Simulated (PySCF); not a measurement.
# C₅H₂F₄Se: first hyperpolarisability

What do calculations give for the first hyperpolarisability of C₅H₂F₄Se (`Fc1ccc(C(F)(F)F)[se]1`)?

Computed with PySCF 2.14.0 and routines of our own; the level stands in each step. Atoms count from 0.

### Step 1. The system as given

12 atoms, charge 0, multiplicity 1; geometry from: GFN2-xTB.

### Step 2. First hyperpolarisability: B3LYP/def2-SVP in carbondisulfide

The job: settings as JSON, then the geometry in Å.

```
{"job": {"kind": "beta", "xc": "B3LYP", "basis": "def2-SVP", "wavelengths": [405], "solvent": "carbondisulfide", "scf": {"aux": "def2-qzvpp-jkfit"}}, "charge": 0, "multiplicity": 1}
F      3.268602     0.865947    -0.413119
C      2.009293     0.473438    -0.249309
C      1.602562    -0.814151    -0.111377
C      0.203630    -0.936077     0.043595
C     -0.466595     0.250344     0.030457
C     -1.932029     0.435155     0.171175
F     -2.420241    -0.072658     1.315192
F     -2.634660    -0.143952    -0.817141
F     -2.253456     1.740661     0.159215
Se     0.637896     1.734461    -0.195695
H      2.278664    -1.649894    -0.120035
H     -0.292469    -1.883959     0.161013
```

Level: B3LYP/def2-SVP.

Command:

```console
> OMP_NUM_THREADS=1 python excited_run.py task.json out
```

This one command runs all jobs of the session in turn.

The program printed:

```text
KeyError: 'carbondisulfide'
```

Run time: 0.13 s. Hardware: 1 thread of Arm Neoverse V1, shared host.

**What went wrong.** The input was refused with the message shown. The remedy is to check the setting that the message names.

### Step 3. First hyperpolarisability: quadratic response BP86/aug-cc-pVDZ

The job, as its differences from that of step 2:

```diff
@@ -1,2 +1,2 @@
-{"job": {"kind": "beta", "xc": "B3LYP", "basis": "def2-SVP", "wavelengths": [405], "solvent": "carbondisulfide", "scf": {"aux": "def2-qzvpp-jkfit"}}, "charge": 0, "multiplicity": 1}
+{"job": {"kind": "beta", "xc": "BP86", "basis": "aug-cc-pVDZ", "wavelengths": [1064, 800], "scf": {"aux": "def2-universal-jkfit"}}, "charge": 0, "multiplicity": 1}
 F      3.268602     0.865947    -0.413119
```

Method: quadratic response BP86/aug-cc-pVDZ first hyperpolarisability, Taylor convention, gas phase.

The program printed:

```text
final grid: 126280 points
cycle   1  E = -2992.7860110469  dE =  9.488e-01  |g| = 9.516e-01  |ddm| = 1.596e+01
cycle   2  E = -2992.2504375781  dE =  5.356e-01  |g| = 1.891e+00  |ddm| = 6.349e+00
cycle   3  E = -2992.9363449678  dE = -6.859e-01  |g| = 2.396e-01  |ddm| = 4.554e+00
cycle   4  E = -2992.9511317389  dE = -1.479e-02  |g| = 1.084e-01  |ddm| = 9.259e-01
cycle   5  E = -2992.9539840639  dE = -2.852e-03  |g| = 3.114e-02  |ddm| = 3.777e-01
cycle   6  E = -2992.9541591970  dE = -1.751e-04  |g| = 1.561e-02  |ddm| = 1.352e-01
cycle   7  E = -2992.9542182940  dE = -5.910e-05  |g| = 6.415e-03  |ddm| = 4.791e-02
cycle   8  E = -2992.9542285394  dE = -1.025e-05  |g| = 2.015e-03  |ddm| = 1.981e-02
cycle   9  E = -2992.9542295536  dE = -1.014e-06  |g| = 4.234e-04  |ddm| = 6.101e-03
cycle  10  E = -2992.9542295984  dE = -4.475e-08  |g| = 1.127e-04  |ddm| = 1.402e-03
cycle  11  E = -2992.9542296000  dE = -1.673e-09  |g| = 7.645e-05  |ddm| = 5.198e-04
cycle  12  E = -2992.9542296010  dE = -1.021e-09  |g| = 2.387e-05  |ddm| = 2.150e-04
cycle  13  E = -2992.9542296011  dE = -1.010e-10  |g| = 4.230e-06  |ddm| = 5.325e-05
converged SCF energy = -2992.9542296011

Lowest singlets (eV, f): 4.6503 0.0005  4.9318 0.0954  5.2222 0.0802

First hyperpolarisability (au)
process     nm      |vector|   parallel      HRS      DR
static         -       71.60      42.88      51.31   2.105
shg       1064.0       97.82      58.65      64.07   2.294
eope      1064.0       78.86      47.29          -       -
shg        800.0      131.90      78.57      79.62   2.503
eope       800.0       85.32      51.19          -       -
```

Wall time 77 s (1 thread of Arm Neoverse V1, shared host); peak memory 1 GiB.

### Step 4. First hyperpolarisability: quadratic response B3LYP/def2-SVPD in chloroform

The job, as its differences from that of step 3:

```diff
@@ -1,2 +1,2 @@
-{"job": {"kind": "beta", "xc": "BP86", "basis": "aug-cc-pVDZ", "wavelengths": [1064, 800], "scf": {"aux": "def2-universal-jkfit"}}, "charge": 0, "multiplicity": 1}
+{"job": {"kind": "beta", "xc": "B3LYP", "basis": "def2-SVPD", "wavelengths": [633, 532], "solvent": "chloroform"}, "charge": 0, "multiplicity": 1}
 F      3.268602     0.865947    -0.413119
```

With the program's defaults for keys left out, this is: quadratic response B3LYP/def2-SVPD first hyperpolarisability, Taylor convention, IEF-PCM chloroform (non-equilibrium response, no local-field factor).

The program printed:

```text
coarse grid: 59376 points
cycle   1  E = -2991.7971105606  dE =  9.894e-01  |g| = 9.748e-01  |ddm| = 6.513e+00
cycle   2  E = -2991.5621446736  dE =  2.350e-01  |g| = 1.523e+00  |ddm| = 3.061e+00
cycle   3  E = -2991.9646094767  dE = -4.025e-01  |g| = 9.716e-02  |ddm| = 2.039e+00
cycle   4  E = -2991.9658258869  dE = -1.216e-03  |g| = 6.424e-02  |ddm| = 2.734e-01
cycle   5  E = -2991.9668141474  dE = -9.883e-04  |g| = 1.398e-02  |ddm| = 1.237e-01
cycle   6  E = -2991.9668497280  dE = -3.558e-05  |g| = 6.428e-03  |ddm| = 3.640e-02
cycle   7  E = -2991.9668603020  dE = -1.057e-05  |g| = 1.508e-03  |ddm| = 1.359e-02
cycle   8  E = -2991.9668608155  dE = -5.134e-07  |g| = 2.607e-04  |ddm| = 2.612e-03
final grid: 126280 points
cycle   9  E = -2991.9669243337  dE = -3.956e-08  |g| = 3.603e-04  |ddm| = 8.319e-03
cycle  10  E = -2991.9669242787  dE =  5.497e-08  |g| = 5.880e-04  |ddm| = 1.939e-03
cycle  11  E = -2991.9669243665  dE = -8.776e-08  |g| = 5.491e-05  |ddm| = 1.171e-03
cycle  12  E = -2991.9669243670  dE = -5.161e-10  |g| = 1.198e-05  |ddm| = 9.743e-05
converged SCF energy = -2991.9669243670

Lowest singlets (eV, f): 5.0008 0.0011  5.0905 0.1273  5.2894 0.1529

First hyperpolarisability (au)
process     nm      |vector|   parallel      HRS      DR
shg        633.0      453.35     271.26     205.74   4.049
shg        532.0      999.94     578.13     440.37   4.068
```

It took 64 s on 1 thread of Arm Neoverse V1, shared host; peak memory 1.1 GiB.

### Step 5. Outcome

| quantity | value |
| --- | --- |
| β vector (step 3, quadratic response BP86/aug-cc-pVDZ) | static 72, SHG 1064.0 nm 98, SHG 800.0 nm 132 au |
| β vector (step 4, quadratic response B3LYP/def2-SVPD in chloroform) | SHG 633.0 nm 453, SHG 532.0 nm 1000 au |
| runs | 1 failed, 0 ended on unsound input |

